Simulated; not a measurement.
# Niobium, diamond: HSE06 after PBE

How do the levels change when part of the exchange is made exact, and what does it cost? Spin polarisation is left out. The cell comes from an earlier PBE relaxation. Exact exchange is dear, so the k-mesh is coarse, and PBE is run on the same mesh for comparison.

Method: DFT, plane waves (420 eV) with PBE-made PAW files, scalar-relativistic; functionals as named at each step, in the unnamed code.

### Step 1. The structure to begin with

The structure is cubic, space group Fd-3m (No. 227). Conventional cell: a = 5.916 Å, b = 5.916 Å, c = 5.916 Å, α = 90.00°, β = 90.00°, γ = 90.00°. Around Nb (site symmetry -43m) lie 4 Nb at 2.56 Å.

Coordinates:

```
Nb
1.0
     0.00000    2.95802    2.95802
     2.95802    0.00000    2.95802
     2.95802    2.95802    0.00000
Nb
2
Cartesian
  0.7395 0.7395 0.7395
  5.1765 5.1765 5.1765
```

### Step 2. PBE, coarse mesh

The run with PBE.

input.yaml

```yaml
crystal:
  lattice:
    - [0.0, 2.9580223095, 2.9580223095]
    - [2.9580223095, 0.0, 2.9580223095]
    - [2.9580223095, 2.9580223095, 0.0]
  atoms:
    - { symbol: Nb, position: [0.125, 0.125, 0.125] }
    - { symbol: Nb, position: [0.875, 0.875, 0.875] }
hamiltonian:
  xc: pbe
  pseudopotentials:
    kind: paw
    paw:
      Nb: "pseudopotentials/Nb.paw"
basis:
  ecutwfc: 420
  fft_grid_basis: typed
kpoints:
  mp_grid: { grid: [5, 5, 5], shift: [0, 0, 0] }
magnetization:
  spin_polarized: false
scf:
  occupations: { method: fermi_dirac, width: 0.1 }
```

Started as:

```sh
$ dft run input.yaml --threads 4 --pin off --max-ram 8192MiB --backend cpu --events-out ev --progress --plain --runs-dir out
```

Log, shortened:

```text
Warning: RAYON_NUM_THREADS=4 ignored (pool sized by the plan → 4); use --threads N
[...]
Pseudopotentials: kind: paw
Pseudopotential: Nb, paw, valence charge 13, recommended cutoff 420 eV (normal), <dir>
Functional definition: PBE
[...]
Crystal: 2 atoms, lattice volume = 51.765 Å³
Basis set: ecut = 420 eV, 965 PW (Γ)
Bands: 17, of which v1, the nominal top of the filled ones, is band 13 counted from 1 (12 counted from 0)
Symmetry: 48 space group operations
Space group: Fd-3m (ITA 227), of the structure as read, at distance tolerance 3.7e-5 Å
k-points: 10 of 125
[...]
SCF iter   1: F=—  HF=-9099.533435 eV  |F-HF|=—  |Δ(HF+E_count)|=         —  Δρ=4.67e-3  dr2=3.37e-3  ethr=1.77e-3  ⟨swp⟩=5.2  Hψ=835  notcnv=0
[...]
SCF iter   6: F=-9099.535533 eV  HF=-9099.535533 eV  |F-HF|=4.19e-9  |Δ(HF+E_count)|=   1.60e-7  Δρ=3.09e-6  dr2=2.64e-9  ethr=3.85e-10  ⟨swp⟩=2.1  Hψ=345  notcnv=0
[...]
SCF converged after 6 iterations
Free energy (F): -9099.535533 eV
[...]
E sigma→0 (E₀):  -9099.465672 eV
Entropy (-TS):   -0.139721 eV (-69.860 meV/atom)
Fermi energy:    11.288761 eV
[...]
```

It took 0.26 s on 4 threads of Arm Neoverse V1, shared host; peak memory 0.27 GiB.

### Step 3. HSE06, coarse mesh

The run with HSE06.

Changes to input.yaml since step 2:

```diff
@@ -9,3 +9,3 @@
 hamiltonian:
-  xc: pbe
+  xc: hse06
   pseudopotentials:
@@ -23 +23,6 @@
   occupations: { method: fermi_dirac, width: 0.1 }
+output:
+  write_density: true
+  write_potential: true
+  elf: true
+  volumetric_format: npy
```

Started as:

```sh
$ dft run input.yaml --threads 4 --pin off --max-ram 8192MiB --backend cpu --events-out ev --progress --plain --runs-dir out
```

Log:

```text
Warning: RAYON_NUM_THREADS=4 ignored (pool sized by the plan → 4); use --threads N
Engine: dft, aarch64-unknown-linux-gnu
[... 2 set-up lines as earlier in the session ...]
Functional definition: HSE06
  parameter a = 0.25
  parameter omega = 0.11/bohr
  exchange = pbe_x - a*pbe_x_sr(omega) + a*exact_x_sr(omega)
  correlation = pbe_c
Crystal: 2 atoms, lattice volume = 51.765 Å³
Basis set: ecut = 420 eV, 965 PW (Γ)
Bands: 17, of which v1, the nominal top of the filled ones, is band 13 counted from 1 (12 counted from 0)
[... 2 set-up lines as earlier in the session ...]
k-points: 10 of 125
Non-local potential: Nb, projectors of the file, l = 0: 3, l = 1: 2, l = 2: 2, l = 3: 1
PAW form: soft (Blöchl's): semilocal exchange-correlation on the pseudo side does not see the compensation charge
PAW frozen core: Nb, regenerated for the run's functional, and the local potential with it (the file was generated under x = pbe(κ = 0.804, μ = 0.2195149727645171), c = pbe(β = 0.06672455060314922))
PAW one-centre angular grid: Nb, 590 points (default); XC on 64 Gauss nodes
Initial density: superposition of atomic densities (neutral atoms: chi_scale 0, normalization atom), corrected by the library's trained network
Initial wavefunctions: pseudopotential atomic-orbital guess
Functional: x = pbe(κ = 0.804, μ = 0.2195149727645171), c = pbe(β = 0.06672455060314922), warm-up for x = pbe(κ = 0.804, μ = 0.2195149727645171) + 0.25 (exact − pbe) at short range (hse, ω = 0.20786987370883472 Å⁻¹), c = pbe(β = 0.06672455060314922); HSE06 as pw.x's `hse` composes it (authors' and Libxc's form: `xc: wpbeh`)
SCF iter   1: F=—  HF=-9099.535343 eV  |F-HF|=—  |Δ(HF+E_count)|=         —  Δρ=5.18e-3  dr2=4.52e-3  ethr=1.77e-3  ⟨swp⟩=5.6  Hψ=663  notcnv=0
preconditioner: auto → Kerker (q_TF=auto, 2.432 Å⁻¹)  [metal: Δε(μ)=0.113 eV  Ē_g=2.824 eV  σ=0.100 eV  W_gap=0.27  n_scr=14 (ndim 8)  ℏωp=16.3 eV  f_vac=0.000  D(μ)=4.45/eV (n_scr^D=58)]
SCF iter   2: F=—  HF=-9099.536731 eV  |F-HF|=—  |Δ(HF+E_count)|=   1.39e-3  Δρ=2.83e-3  dr2=1.45e-3  ethr=1.74e-5  ⟨swp⟩=3.0  Hψ=408  notcnv=0
iter 3 solved again at ethr=4.57e-7 eV; its pass at ethr=5.58e-6 eV (dr2=1.19e-4 eV) is discarded
SCF iter   3: F=—  HF=-9099.537635 eV  |F-HF|=—  |Δ(HF+E_count)|=   9.04e-4  Δρ=4.20e-4  dr2=1.21e-4  ethr=4.57e-7  ⟨swp⟩=2.2  Hψ=697  notcnv=0
SCF iter   4: F=—  HF=-9099.537674 eV  |F-HF|=—  |Δ(HF+E_count)|=   3.96e-5  Δρ=8.06e-5  dr2=3.80e-6  ethr=4.57e-7  ⟨swp⟩=3.0  Hψ=384  notcnv=0
SCF iter   5: F=—  HF=-9099.537676 eV  |F-HF|=—  |Δ(HF+E_count)|=   2.07e-6  Δρ=2.45e-5  dr2=4.12e-7  ethr=1.46e-8  ⟨swp⟩=3.4  Hψ=366  notcnv=0
SCF iter   6: F=—  HF=-9099.537677 eV  |F-HF|=—  |Δ(HF+E_count)|=   2.24e-7  Δρ=4.25e-6  dr2=7.88e-9  ethr=1.59e-9  ⟨swp⟩=3.0  Hψ=384  notcnv=0
SCF iter   7: F=-9099.537677 eV  HF=-9099.537677 eV  |F-HF|=4.00e-10  |Δ(HF+E_count)|=   1.03e-8  Δρ=8.87e-7  dr2=2.62e-10  ethr=3.03e-11  ⟨swp⟩=4.6  Hψ=438  notcnv=0
SCF 1 converged in 7 iterations: F = -9099.537677 eV  dr2 = 2.62e-10
Initial density: handed on by an earlier stage of this run
Initial wavefunctions: those handed on with the density
Functional: x = pbe(κ = 0.804, μ = 0.2195149727645171) + 0.25 (exact − pbe) at short range (hse, ω = 0.20786987370883472 Å⁻¹), c = pbe(β = 0.06672455060314922); HSE06 as pw.x's `hse` composes it (authors' and Libxc's form: `xc: wpbeh`)
Exchange kernel: α = 0.2500, screened, ω = 0.2079 Å⁻¹, Wigner–Seitz truncation, v(0) = 1045.1618 eV·Å³, q-mesh 5×5×5, nearest image of the exchange supercell L = 20.92 Å, pair-density grid 18×18×18, without the augmentation charges, whose exchange is taken in its separable form by FFT convolution over the k-point mesh (sized by the pseudopotential files, 24×24×24 at the most), smooth part of the exact exchange by density-matrix convolution
Frozen-core exchange: fock
iter 1 solved again at ethr=1.08e-4 eV; its pass at ethr=1.00e-1 eV (dr2=2.82e-2 eV) is discarded
SCF iter   1: F=—  HF=-9102.635236 eV  |F-HF|=—  |Δ(HF+E_count)|=         —  Δρ=7.04e-3  dr2=3.73e-2  ethr=1.08e-4  ⟨swp⟩=4.1  Hψ=790  notcnv=0
preconditioner: auto → Kerker (q_TF=auto, 2.432 Å⁻¹)  [metal: Δε(μ)=0.156 eV  Ē_g=3.341 eV  σ=0.100 eV  W_gap=0.36  n_scr=14 (ndim 8)  ℏωp=16.3 eV  f_vac=0.000  D(μ)=3.85/eV (n_scr^D=50)]
SCF iter   2: F=—  HF=-9102.624916 eV  |F-HF|=—  |Δ(HF+E_count)|=   1.03e-2  Δρ=3.44e-3  dr2=1.19e-2  ethr=1.08e-4  ⟨swp⟩=2.7  Hψ=324  notcnv=0
SCF iter   3: F=—  HF=-9102.621884 eV  |F-HF|=—  |Δ(HF+E_count)|=   3.03e-3  Δρ=6.42e-4  dr2=1.07e-3  ethr=3.27e-5  ⟨swp⟩=3.0  Hψ=425  notcnv=0
SCF iter   4: F=—  HF=-9102.627349 eV  |F-HF|=—  |Δ(HF+E_count)|=   5.47e-3  Δρ=1.07e-3  dr2=3.87e-4  ethr=6.53e-7  ⟨swp⟩=4.8  Hψ=531  notcnv=0
SCF iter   5: F=—  HF=-9102.627237 eV  |F-HF|=—  |Δ(HF+E_count)|=   1.12e-4  Δρ=1.82e-4  dr2=1.39e-4  ethr=6.53e-7  ⟨swp⟩=3.0  Hψ=377  notcnv=0
SCF iter   6: F=—  HF=-9102.627777 eV  |F-HF|=—  |Δ(HF+E_count)|=   5.40e-4  Δρ=3.91e-4  dr2=5.13e-5  ethr=3.42e-8  ⟨swp⟩=4.7  Hψ=559  notcnv=0
SCF iter   7: F=—  HF=-9102.627858 eV  |F-HF|=—  |Δ(HF+E_count)|=   8.01e-5  Δρ=1.69e-4  dr2=1.33e-5  ethr=3.42e-8  ⟨swp⟩=3.9  Hψ=413  notcnv=0
SCF iter   8: F=-9102.627863 eV  HF=-9102.627863 eV  |F-HF|=9.05e-8  |Δ(HF+E_count)|=   5.20e-6  Δρ=1.87e-5  dr2=3.63e-7  ethr=3.42e-8  ⟨swp⟩=3.9  Hψ=401  notcnv=0
SCF 2 stopped early in 8 iterations: F = -9102.627863 eV  dr2 = 3.63e-7
hybrid outer 1: dexx = +8.752e-3 eV, tail = 1.06e-5 eV
Exchange kernel: α = 0.2500, screened, ω = 0.2079 Å⁻¹, Wigner–Seitz truncation, v(0) = 1045.1618 eV·Å³, q-mesh 5×5×5, nearest image of the exchange supercell L = 20.92 Å, pair-density grid 18×18×18, without the augmentation charges, whose exchange is taken in its separable form by FFT convolution over the k-point mesh (sized by the pseudopotential files, 24×24×24 at the most), smooth part of the exact exchange by density-matrix convolution
Frozen-core exchange: fock
SCF iter   1: F=—  HF=-9102.627841 eV  |F-HF|=—  |Δ(HF+E_count)|=         —  Δρ=3.09e-5  dr2=2.37e-7  ethr=2.03e-7  ⟨swp⟩=4.4  Hψ=441  notcnv=0
preconditioner: auto → Kerker (q_TF=auto, 2.432 Å⁻¹)  [metal: Δε(μ)=0.184 eV  Ē_g=3.333 eV  σ=0.100 eV  W_gap=0.41  n_scr=14 (ndim 8)  ℏωp=16.3 eV  f_vac=0.000  D(μ)=3.62/eV (n_scr^D=50)]
SCF iter   2: F=—  HF=-9102.627841 eV  |F-HF|=—  |Δ(HF+E_count)|=   2.54e-7  Δρ=1.89e-5  dr2=1.70e-7  ethr=7.09e-10  ⟨swp⟩=3.7  Hψ=455  notcnv=0
SCF iter   3: F=-9102.627841 eV  HF=-9102.627841 eV  |F-HF|=1.54e-8  |Δ(HF+E_count)|=   2.61e-8  Δρ=6.09e-6  dr2=2.57e-8  ethr=6.29e-10  ⟨swp⟩=3.1  Hψ=367  notcnv=0
SCF 3 converged in 3 iterations: F = -9102.627841 eV  dr2 = 2.57e-8
hybrid outer 2: dexx = +3.674e-7 eV, tail = 5.62e-8 eV, Δε = 7.07e-4 eV (about 5.64e-5 eV left of the loop's levels)
hybrid SCF converged: 2 outer / 11 inner (+7 warm-up), last move |dexx| = 3.67e-7 eV, tail = 5.62e-8 eV
Stability not checked: this state was not tested for a lower state beside it, because the functional holds exact exchange (a hybrid, or Hartree-Fock), whose exchange loop this test does not read (fock_operator; see scf.lower_state_search)
Free energy (F): -9102.627841 eV
Frozen-core exchange: fock
Harris-Foulkes:  -9102.627841 eV  (|F-HF|=1.54e-8)
Internal energy: -9102.512908 eV  (E = F + TS)
E sigma→0 (E₀):  -9102.570375 eV
Entropy (-TS):   -0.114934 eV (-57.467 meV/atom)
Fermi energy:    11.242723 eV
--- Per-component energies (eV) ---
  E_band       = -349.382536
  E_kinetic    = 788.998797
  E_local      = -2143.051415  (includes V_loc(G=0)·N_el)
  E_nonlocal   = 246.188741
  E_hartree    = 720.921502
  E_xc         = -278.500614
  E_vxc        = -334.824439  (∫ρ·V_xc dr)
  E_exx        = -71.248409  (= α·E_x^exact, valence–valence)
  E_paw        = -6149.149649  (= ΣΔE_a)
  E_vpaw       = -206.046470  (= ΣTr[D̂ρ^β])
  E_aug_tail   = 0.000015  (compensation charges beyond the density's cutoff)
  E_ewald      = -2215.836732
  E_core_change = -0.835143  (= ΣΔE_core)
  E_smearing   = -0.114934  (= −TS)
  E_closure    = -0.000000  (closes the sum)
  Σ components = -9102.627841   (vs F -9102.627841, Δ=0.00e0)
--- Band table (eV; the first three rows and the last of 10) ---
  k-point 0: bands = ["-47.1328", "-46.3840", "-22.1685", "-22.1685", "-22.1685", "-20.9569", "-20.9569", "-20.9569", "6.1142", "9.6051", "9.6051", "10.4925", "10.4925", "10.4925", "13.4329", "13.4329"]
  k-point 1: bands = ["-47.0822", "-46.4378", "-22.2270", "-22.2270", "-22.1779", "-20.9493", "-20.8924", "-20.8924", "6.8562", "9.3381", "9.3381", "10.4701", "11.0140", "11.0140", "12.3546", "13.4383"]
  k-point 2: bands = ["-46.9747", "-46.5506", "-22.3107", "-22.3107", "-22.1991", "-20.9312", "-20.7987", "-20.7987", "8.4496", "9.5889", "9.5889", "9.9710", "10.5876", "10.5876", "11.6424", "14.4182"]
  k-point 9: bands = ["-46.8578", "-46.6708", "-22.4982", "-22.4362", "-21.7689", "-21.3561", "-20.6661", "-20.6122", "8.4073", "8.4642", "10.5014", "10.5389", "11.2817", "11.5468", "12.2709", "13.3985"]
  guard bands above this table: 1 of the run's 17 bands, where the rule asks 2: the bands that hold charge and the lowest empty level above them stay in the table. The solve was not asked for them (output.publish_guard_bands: true or output.eigenvalues: true publishes all)
```

Run time: 4.5 s. Hardware: 4 threads of Arm Neoverse V1, shared host; peak memory 0.96 GiB.

The maps below are laid out on this run's own conventional cell (a, b, c = 5.916, 5.916, 5.916 Å).

Density in a lattice plane of the grid's cell (edges 5.92 and 5.92 Å, at 0.125 of the third edge), which holds Nb.

Values in e/Å³, 12 rows by 12 columns:
```
0.21 0.25 0.25 0.21 0.17 0.14 0.12 0.11 0.11 0.12 0.14 0.17
0.12 0.10 0.10 0.12 0.13 0.17 0.20 0.24 0.24 0.20 0.17 0.14
0.08 0.06 0.06 0.08 0.12 0.21 0.57 1.76 1.80 0.59 0.20 0.12
0.06 0.04 0.04 0.06 0.10 0.25 1.70 5.01 5.14 1.80 0.24 0.11
0.06 0.04 0.04 0.06 0.10 0.25 1.67 4.88 5.01 1.76 0.24 0.11
0.08 0.06 0.06 0.08 0.12 0.21 0.54 1.67 1.70 0.57 0.20 0.12
0.12 0.11 0.11 0.12 0.14 0.17 0.21 0.25 0.25 0.21 0.17 0.14
0.20 0.24 0.24 0.20 0.17 0.14 0.12 0.10 0.10 0.12 0.13 0.17
0.57 1.76 1.80 0.59 0.20 0.12 0.08 0.06 0.06 0.08 0.12 0.21
1.70 5.01 5.14 1.80 0.24 0.11 0.06 0.04 0.04 0.06 0.10 0.25
1.67 4.88 5.01 1.76 0.24 0.11 0.06 0.04 0.04 0.06 0.10 0.25
0.54 1.67 1.70 0.57 0.20 0.12 0.08 0.06 0.06 0.08 0.12 0.21
```
Columns run along the first of these edges and rows up along the second, over one cell in 12 and 12 even steps from the bottom left corner. Atoms in the plane (fractional): Nb at (0.12, 0.12), Nb at (0.62, 0.62).

ELF in the same plane.

Ten even steps from ' ' (0.11) to '@' (0.75):
```
::::::::::::::::::::......::::::::::......::::::
::::..  ..::::::::....::::::::::::::::::....::::
::::::::::::::::....::::::::......::::::::....::
..::::::::::......::::::::..........::::--::....
................::::::::--++######++--::::::::..
..          ..::::::..::**@@@@@@@@@@**::..::::::
..          ..::::....::%%@@**--**@@##::  ..::::
..          ..::::..  ::%%@@**::**@@##::  ..::::
..          ..::::::..::**@@@@%%@@@@**::..::::::
................::::::::--++##%%##++--::::::::..
..::::::::::......::::::::::::::::::::::::::....
::::::::::::::::....::::::::..  ..::::::::....::
::::......::::::::....::::::::::::::::::....::::
::..........::::--::......::::::::::......::::::
--++######++--::::::::..................::::::::
**@@@@@@@@@@**::..::::::..          ..::::::..::
%%@@**--**@@##::  ..::::..          ..::::....::
%%@@**::**@@##::  ..::::..          ..::::..  ::
**@@@@%%@@@@**::..::::::..          ..::::::..::
--++##%%##++--::::::::..................::::::::
```
Columns run along the first of these edges and rows up along the second, over one cell in 24 and 20 even steps from the bottom left corner. Atoms in the plane (fractional): Nb at (0.12, 0.12), Nb at (0.62, 0.62).

Both are smooth fields of the valence electrons: close to the nuclei they are not physical.

### Step 4. Side by side

```tsv
functional	gap on the mesh	Fermi energy (eV)	SCF cycles	exchange loops	CPU time
PBE	none (levels filled in part)	11.289	6	-	0.61 s
HSE06	none (levels filled in part)	11.243	18	2	14 s
```

### Step 5. Results

| quantity | value |
| --- | --- |
| PBE: gap | none (levels filled in part) |
| HSE06: gap | none (levels filled in part) |
| HSE06: SCF cycles, exchange loops | 18, 2 |
| HSE06: CPU time over that of PBE | 23 |

Both PBE and HSE06 leave levels filled in part. HSE06 cost 23 times the CPU time of PBE. HSE06 needed 2 outer loops of the exchange operator. The total energies in the logs cannot be compared from one functional to another.
